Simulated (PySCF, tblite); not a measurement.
# C₆H₈Cl₂FSe−: geometry, infrared bands and NMR shifts

Wanted: the infrared bands and NMR shifts of C₆H₈Cl₂FSe− (`CC(C)[C@@H]([Se-])C(F)=C(Cl)Cl`), by calculation.

The runs use tblite 0.8.0 and PySCF 2.14.0, with density-fitted response routines of our own; the level of theory stands in each step. All values are computed, except where a source is named. Atoms count from 0, in the outputs and in this text.

## (1) The starting structure

18 atoms, charge -1, multiplicity 1; geometry from: force field or distance geometry start.

Bonds of the start (Å): C0–C1 1.49, C1–C2 1.52, C1–C3 1.51, C3–Se4 1.95, C3–C5 1.49, C5–F6 1.37, C5–C7 1.35, C7–Cl8 1.77, C7–Cl9 1.75, C0–H10 1.12, C0–H11 1.09, C0–H12 1.13, C1–H13 1.12, C2–H14 1.12, C2–H15 1.11, C2–H16 1.11, C3–H17 1.10.

## (2) Optimising the geometry with GFN2-xTB

The job: settings as JSON, then the geometry in Å.

```
{"job": {"kind": "relax", "xc": "GFN2-xTB", "basis": "xTB"}, "charge": -1, "multiplicity": 1}
C     -1.150000    -0.922400    -0.653900
C     -0.864200     0.146300     0.341900
C     -1.545000     1.413000    -0.135500
C      0.590100     0.511300     0.491800
Se     0.680700     1.891800     1.866700
C      1.454000    -0.605100     0.962100
F      1.223400    -1.200900     2.173500
C      2.485200    -1.006700     0.185100
Cl     3.508100    -2.332200     0.745100
Cl     2.801800    -0.265000    -1.370400
H     -1.768800    -0.491600    -1.485200
H     -0.280900    -1.450200    -1.056300
H     -1.806400    -1.688900    -0.134700
H     -1.251500    -0.112200     1.355800
H     -1.723200     2.087400     0.742900
H     -2.497800     1.145400    -0.635600
H     -0.890700     1.949800    -0.858900
H      1.026500     0.936700    -0.420000
```

The run is started by

```bash
OMP_NUM_THREADS=1 python probes_run.py task.json out
```

The driver reads the jobs from task.json and runs them one after another.

The log of the run:

```text
step      E/eV     max force
  0    -929.46490    2.380
  1    -929.67024    0.954
  2    -929.76364    0.689
  3    -929.81569    0.590
  4    -929.86389    0.485
  5    -929.89294    0.489
  6    -929.92148    0.366
  7    -929.94229    0.277
  8    -929.95465    0.253
  9    -929.96460    0.238
 10    -929.97574    0.310
 11    -929.98780    0.266
 12    -929.99941    0.252
 13    -930.00977    0.283
 14    -930.01942    0.293
 15    -930.02871    0.242
 16    -930.03607    0.205
 17    -930.04118    0.197
 18    -930.04530    0.141
 19    -930.04909    0.155
 20    -930.05265    0.131
 21    -930.05614    0.178
 22    -930.05973    0.157
 23    -930.06375    0.151
 24    -930.06844    0.187
 25    -930.07381    0.184
 26    -930.07999    0.222
 27    -930.08642    0.196
 28    -930.09193    0.157
 29    -930.09632    0.145
 30    -930.10002    0.134
 31    -930.10375    0.166
 32    -930.10858    0.173
 33    -930.11446    0.253
 34    -930.12010    0.185
 35    -930.12479    0.246
 36    -930.12951    0.179
 37    -930.13324    0.120
 38    -930.13635    0.121
 39    -930.13950    0.133
 40    -930.14128    0.126
 41    -930.14272    0.083
 42    -930.14405    0.079
 43    -930.14545    0.131
 44    -930.14713    0.148
 45    -930.14905    0.116
 46    -930.15099    0.116
 47    -930.15310    0.110
 48    -930.15576    0.172
 49    -930.15908    0.200
 50    -930.16369    0.177
 51    -930.16805    0.210
 52    -930.17473    0.187
 53    -930.18056    0.180
 54    -930.18888    0.209
 55    -930.19428    0.189
 56    -930.20257    0.186
 57    -930.20335    0.401
 58    -930.21009    0.100
 59    -930.21207    0.086
 60    -930.21656    0.120
 61    -930.21878    0.126
 62    -930.22128    0.127
 63    -930.22292    0.079
 64    -930.22414    0.070
 65    -930.22504    0.080
 66    -930.22604    0.067
 67    -930.22709    0.076
 68    -930.22799    0.047
 69    -930.22853    0.051
 70    -930.22896    0.064
 71    -930.22949    0.061
 72    -930.23033    0.059
 73    -930.23108    0.063
 74    -930.23169    0.065
 75    -930.23215    0.061
 76    -930.23263    0.053
 77    -930.23323    0.049
 78    -930.23380    0.052
 79    -930.23425    0.054
 80    -930.23471    0.056
 81    -930.23528    0.046
 82    -930.23587    0.046
 83    -930.23635    0.055
 84    -930.23675    0.048
 85    -930.23711    0.058
 86    -930.23747    0.053
 87    -930.23790    0.048
 88    -930.23834    0.065
 89    -930.23875    0.068
 90    -930.23920    0.052
 91    -930.23958    0.032
 92    -930.23986    0.027
 93    -930.24004    0.032
 94    -930.24021    0.033
 95    -930.24034    0.030
 96    -930.24055    0.032
 97    -930.24078    0.035
 98    -930.24099    0.035
 99    -930.24117    0.032
100    -930.24133    0.036
101    -930.24153    0.036
102    -930.24179    0.036
103    -930.24203    0.030
104    -930.24216    0.019
105    -930.24220    0.015
106    -930.24223    0.015
107    -930.24227    0.019
108    -930.24235    0.024
109    -930.24243    0.029
110    -930.24250    0.025
111    -930.24255    0.020
112    -930.24262    0.022
113    -930.24269    0.022
114    -930.24276    0.025
115    -930.24281    0.016
116    -930.24284    0.013
117    -930.24288    0.016
118    -930.24292    0.015
119    -930.24295    0.010
```

Hardware: 1 thread of Intel Xeon at 2.70GHz, shared host.

Along the way: (not every step is listed)

```csv
step,energy from step 0 (eV),largest force (eV/Å)
0,0.0000,2.3802
1,-0.2053,0.9540
2,-0.2987,0.6885
3,-0.3508,0.5898
4,-0.3990,0.4848
5,-0.4280,0.4890
6,-0.4566,0.3663
7,-0.4774,0.2765
8,-0.4898,0.2528
18,-0.5804,0.1412
28,-0.6270,0.1571
38,-0.6715,0.1215
48,-0.6909,0.1715
58,-0.7452,0.0995
68,-0.7631,0.0466
78,-0.7689,0.0516
88,-0.7734,0.0646
98,-0.7761,0.0355
108,-0.7775,0.0242
114,-0.7779,0.0249
115,-0.7779,0.0162
116,-0.7779,0.0134
117,-0.7780,0.0157
118,-0.7780,0.0145
119,-0.7781,0.0096
```

Distances of close pairs at the start and the end, largest changes first:

| bond | before (Å) | after (Å) | change (Å) |
| --- | --- | --- | --- |
| C0–H12 | 1.135 | 1.089 | -0.045 |
| C3–Se4 | 1.950 | 1.993 | +0.042 |
| C0–C1 | 1.488 | 1.530 | +0.041 |
| C7–Cl9 | 1.752 | 1.714 | -0.038 |
| C2–H14 | 1.122 | 1.087 | -0.035 |
| C7–Cl8 | 1.765 | 1.730 | -0.035 |
| C0–H10 | 1.122 | 1.090 | -0.032 |
| C2–H16 | 1.113 | 1.090 | -0.024 |

The next job starts from the end point, and lists it.

## (3) Vibrational analysis with GFN2-xTB

The job: settings as JSON, then the geometry in Å.

```
{"job": {"kind": "ir", "xc": "GFN2-xTB", "basis": "xTB"}, "charge": -1, "multiplicity": 1}
C     -1.167392    -0.955780    -0.607744
C     -0.904730     0.194501     0.365606
C     -1.718387     1.419128    -0.031038
C      0.584275     0.525532     0.385536
Se     1.059312     1.894581     1.753397
C      1.423833    -0.635372     0.734458
F      0.939539    -1.453734     1.691651
C      2.617632    -0.945647     0.221267
Cl     3.559091    -2.288932     0.772359
Cl     3.346700    -0.028071    -1.029976
H     -0.816787    -0.691984    -1.605439
H     -0.655326    -1.863650    -0.295012
H     -2.235170    -1.165330    -0.660057
H     -1.197207    -0.110084     1.375726
H     -1.481467     2.244293     0.635064
H     -2.785468     1.209442     0.033915
H     -1.478875     1.719410    -1.050674
H      0.901668     0.938013    -0.574614
```

The log of the run:

```text
mode    cm-1     km/mol
  1      34.4      1.52
  2      61.0      3.19
  3      70.0      1.25
  4     108.8      1.12
  5     134.3      4.64
  6     156.8      2.07
  7     204.9      0.05
  8     208.8      0.78
  9     229.1      1.25
 10     239.6      3.01
 11     289.4      2.48
 12     304.5      0.48
 13     317.7      2.12
 14     398.2      0.46
 15     409.4      4.09
 16     443.4      7.78
 17     492.3     19.24
 18     644.1      9.40
 19     669.4     45.92
 20     828.8      3.60
 21     883.6     26.91
 22     931.2     25.38
 23     948.6      1.60
 24     986.2      6.02
 25     988.4      6.29
 26    1099.2     20.83
 27    1144.6      1.04
 28    1164.4      3.81
 29    1182.6     22.82
 30    1219.8     34.94
 31    1253.1      8.34
 32    1311.6      0.99
 33    1343.6      3.42
 34    1402.7      4.96
 35    1416.4      4.09
 36    1494.6      3.73
 37    1497.0      2.17
 38    1507.8      0.43
 39    1510.5      3.54
 40    1637.1     85.92
 41    2941.1      9.38
 42    2948.5     40.19
 43    3000.5      6.14
 44    3004.2     33.60
 45    3006.5    119.11
 46    3011.7     97.04
 47    3028.2     28.68
 48    3047.2     10.18
```

The strongest bands and the atoms that carry them (share of the mass-weighted mode):

| cm⁻¹ | km/mol | atoms |
| --- | --- | --- |
| 669 | 45.9 | C3 41 %, C5 16 %, C7 12 % |
| 1220 | 34.9 | C5 62 %, H17 15 %, C3 11 % |
| 1637 | 85.9 | C5 55 %, C7 43 % |
| 2948 | 40.2 | H13 66 %, H17 25 % |
| 3004 | 33.6 | H10 50 %, H15 28 %, H16 11 % |
| 3006 | 119.1 | H12 50 %, H16 30 % |
| 3012 | 97.0 | H16 40 %, H12 21 %, H10 20 %, H15 12 % |
| 3028 | 28.7 | H11 88 % |

## (4) Shielding tensors: PBE0/pcSseg-1

Same as in step 3 but for these lines:

```diff
@@ -1,2 +1,2 @@
-{"job": {"kind": "ir", "xc": "GFN2-xTB", "basis": "xTB"}, "charge": -1, "multiplicity": 1}
+{"job": {"kind": "nmr", "xc": "PBE0", "basis": "pcSseg-1"}, "charge": -1, "multiplicity": 1}
 C     -1.167392    -0.955780    -0.607744
```

Level: GIAO PBE0/pcSseg-1 NMR shielding, non-relativistic, gas phase.

The log of the run:

```text
coarse grid: 76120 points
cycle   1  E = -3653.8611468273  dE =  2.561e-01  |g| = 8.583e-01  |ddm| = 4.189e+00
cycle   2  E = -3653.6932046000  dE =  1.679e-01  |g| = 1.056e+00  |ddm| = 2.433e+00
cycle   3  E = -3653.9516773404  dE = -2.585e-01  |g| = 3.701e-01  |ddm| = 1.960e+00
cycle   4  E = -3653.9812160866  dE = -2.954e-02  |g| = 7.982e-02  |ddm| = 5.018e-01
cycle   5  E = -3653.9824947288  dE = -1.279e-03  |g| = 3.258e-02  |ddm| = 1.183e-01
cycle   6  E = -3653.9827349766  dE = -2.402e-04  |g| = 7.393e-03  |ddm| = 4.275e-02
cycle   7  E = -3653.9827472408  dE = -1.226e-05  |g| = 2.907e-03  |ddm| = 1.258e-02
cycle   8  E = -3653.9827491078  dE = -1.867e-06  |g| = 7.778e-04  |ddm| = 3.917e-03
final grid: 158400 points
cycle   9  E = -3653.9826993914  dE =  1.945e-08  |g| = 1.210e-03  |ddm| = 4.306e-03
cycle  10  E = -3653.9826985687  dE =  8.227e-07  |g| = 2.166e-03  |ddm| = 3.749e-03
cycle  11  E = -3653.9826997631  dE = -1.194e-06  |g| = 1.449e-04  |ddm| = 2.434e-03
cycle  12  E = -3653.9826997671  dE = -4.044e-09  |g| = 2.471e-05  |ddm| = 1.746e-04
cycle  13  E = -3653.9826997673  dE = -1.291e-10  |g| = 1.387e-05  |ddm| = 5.204e-05
converged SCF energy = -3653.9826997673

GIAO shielding tensors (ppm)
atom      isotropic    diamagn.    paramagn.     s11        s22        s33       span
  0 C      162.200     247.753     -85.553    148.132    151.616    186.852     38.720
  1 C      148.880     243.669     -94.789    129.829    148.482    168.328     38.498
  2 C      160.731     245.795     -85.065    146.936    151.056    184.199     37.263
  3 C      139.558     241.911    -102.353    114.525    138.587    165.562     51.037
  4 Se    1412.898    3000.091   -1587.193    550.656   1053.573   2634.465   2083.810
  5 C        7.801     247.675    -239.873    -91.272     36.354     78.321    169.592
  6 F      299.581     474.202    -174.621    220.535    289.946    388.262    167.727
  7 C       84.017     252.312    -168.295     44.912     77.911    129.227     84.315
  8 Cl     737.728    1144.414    -406.686    592.494    625.812    994.878    402.384
  9 Cl     731.031    1146.821    -415.789    544.524    666.582    981.989    437.465
 10 H       31.391      30.801       0.590     27.822     30.165     36.185      8.364
 11 H       30.567      30.536       0.031     25.123     31.466     35.112      9.990
 12 H       30.999      30.397       0.602     25.907     28.381     38.710     12.803
 13 H       30.227      31.473      -1.246     27.879     29.320     33.481      5.602
 14 H       28.111      29.333      -1.221     20.519     31.057     32.758     12.240
 15 H       31.381      29.652       1.728     27.188     28.516     38.438     11.250
 16 H       31.638      30.294       1.344     28.232     29.413     37.269      9.037
 17 H       28.086      30.828      -2.742     24.235     26.853     33.171      8.936
```

It took 2.4 min on 1 thread of Intel Xeon at 2.70GHz, shared host; peak memory 1.2 GiB.

The references, computed at this level on geometries of the same kind, shield at (ppm): ¹H TMS 31.72, ¹³C TMS 186.9, ¹⁹F CFCl3 170.9, ⁷⁷Se Me2Se 1758, ³⁵Cl HCl 950. Their shielding less the atom's gives the shift. The references are single molecules in the gas phase, so shifts against H2O, NH3, PH3, H3PO4 or CFCl3 are not on the usual liquid scales and can be off by tens of ppm. Atoms listed in one row are averaged.

```
        atoms                                 environment  σ (ppm)  δ (ppm)
           C5             fully substituted alkene carbon      7.8    179.1
           C7             fully substituted alkene carbon     84.0    102.9
           C3                 allylic sp3 CH bonded to Se    139.6     47.4
           C1                                      sp3 CH    148.9     38.0
           C2                               methyl carbon    160.7     26.2
           C0                               methyl carbon    162.2     24.7
          H17  hydrogen on an allylic sp3 CH bonded to Se    28.09     3.63
          H13                       hydrogen on an sp3 CH    30.23     1.49
H14, H15, H16                 hydrogen on a methyl carbon    30.38     1.34
H10, H11, H12                 hydrogen on a methyl carbon    30.99     0.73
          Se4                        selenium bonded to C     1413      345
           F6                            vinylic fluorine    299.6   -128.6
          Cl9                        chlorine bonded to C      731      219
          Cl8                        chlorine bonded to C      738      212
```

Charges from the same density, by scheme (e):

| atoms | Mulliken | IAO | Hirshfeld | ESP fit |
| --- | --- | --- | --- | --- |
| C0 | -0.21 | -0.42 | -0.13 | -0.53 |
| C1 | -0.29 | -0.09 | -0.03 | 0.54 |
| C2 | -0.18 | -0.42 | -0.13 | -0.44 |
| C3 | -0.35 | -0.23 | -0.08 | -1.15 |
| Se4 | -0.58 | -0.68 | -0.56 | -0.56 |
| C5 | 0.57 | 0.30 | 0.07 | 0.60 |
| F6 | -0.28 | -0.27 | -0.07 | -0.18 |
| C7 | -0.29 | -0.17 | -0.05 | -0.21 |
| Cl8 | -0.08 | -0.05 | -0.10 | -0.10 |
| Cl9 | -0.09 | -0.02 | -0.05 | -0.07 |

Mayer bond orders: C0–C1 1.01, C1–C2 1.05, C1–C3 0.93, C3–Se4 1.00, C3–C5 0.98, C5–F6 0.95, C5–C7 1.50, C7–Cl8 1.06, C7–Cl9 1.05.

## (5) Results

| quantity | value |
| --- | --- |
| strongest single infrared mode (GFN2-xTB) | 3006 cm⁻¹, 119 km/mol |
| zero-point energy (GFN2-xTB) | 78.8 kcal/mol |
| ¹³C shifts against TMS (PBE0/pcSseg-1) | 179.1, 102.9, 47.4, 38.0, 26.2, 24.7 ppm |
| ¹H shifts against TMS (PBE0/pcSseg-1, means over atoms taken as alike) | 3.63, 1.49, 1.34, 0.73 ppm |
| ⁷⁷Se shifts against Me2Se (PBE0/pcSseg-1) | 345 ppm |
| ¹⁹F shifts against CFCl3 (PBE0/pcSseg-1) | -128.6 ppm |
| ³⁵Cl shifts against HCl (PBE0/pcSseg-1) | 219, 212 ppm |

**Reading.** Over 119 steps the energy fell by 0.778 eV; of the close pairs, C0–H12 changed most, 1.135 to 1.089 Å. All 48 modes are real, so the xTB geometry is a minimum. GFN2-xTB is a fitted tight-binding method: band positions and strengths are rough. Its intensities can rank the bands wrongly. C7 stands next to heavy halogen, whose spin-orbit shielding this run leaves out, so the computed shift lies too far downfield, most of all for carbon beside Br or I. At PBE0/pcSseg-1: Shielding is most anisotropic at Se4 (span 2084 ppm, paramagnetic term -1587 ppm). Spin-orbit coupling is left out, which matters for shieldings and couplings at and beside the heavy atoms.
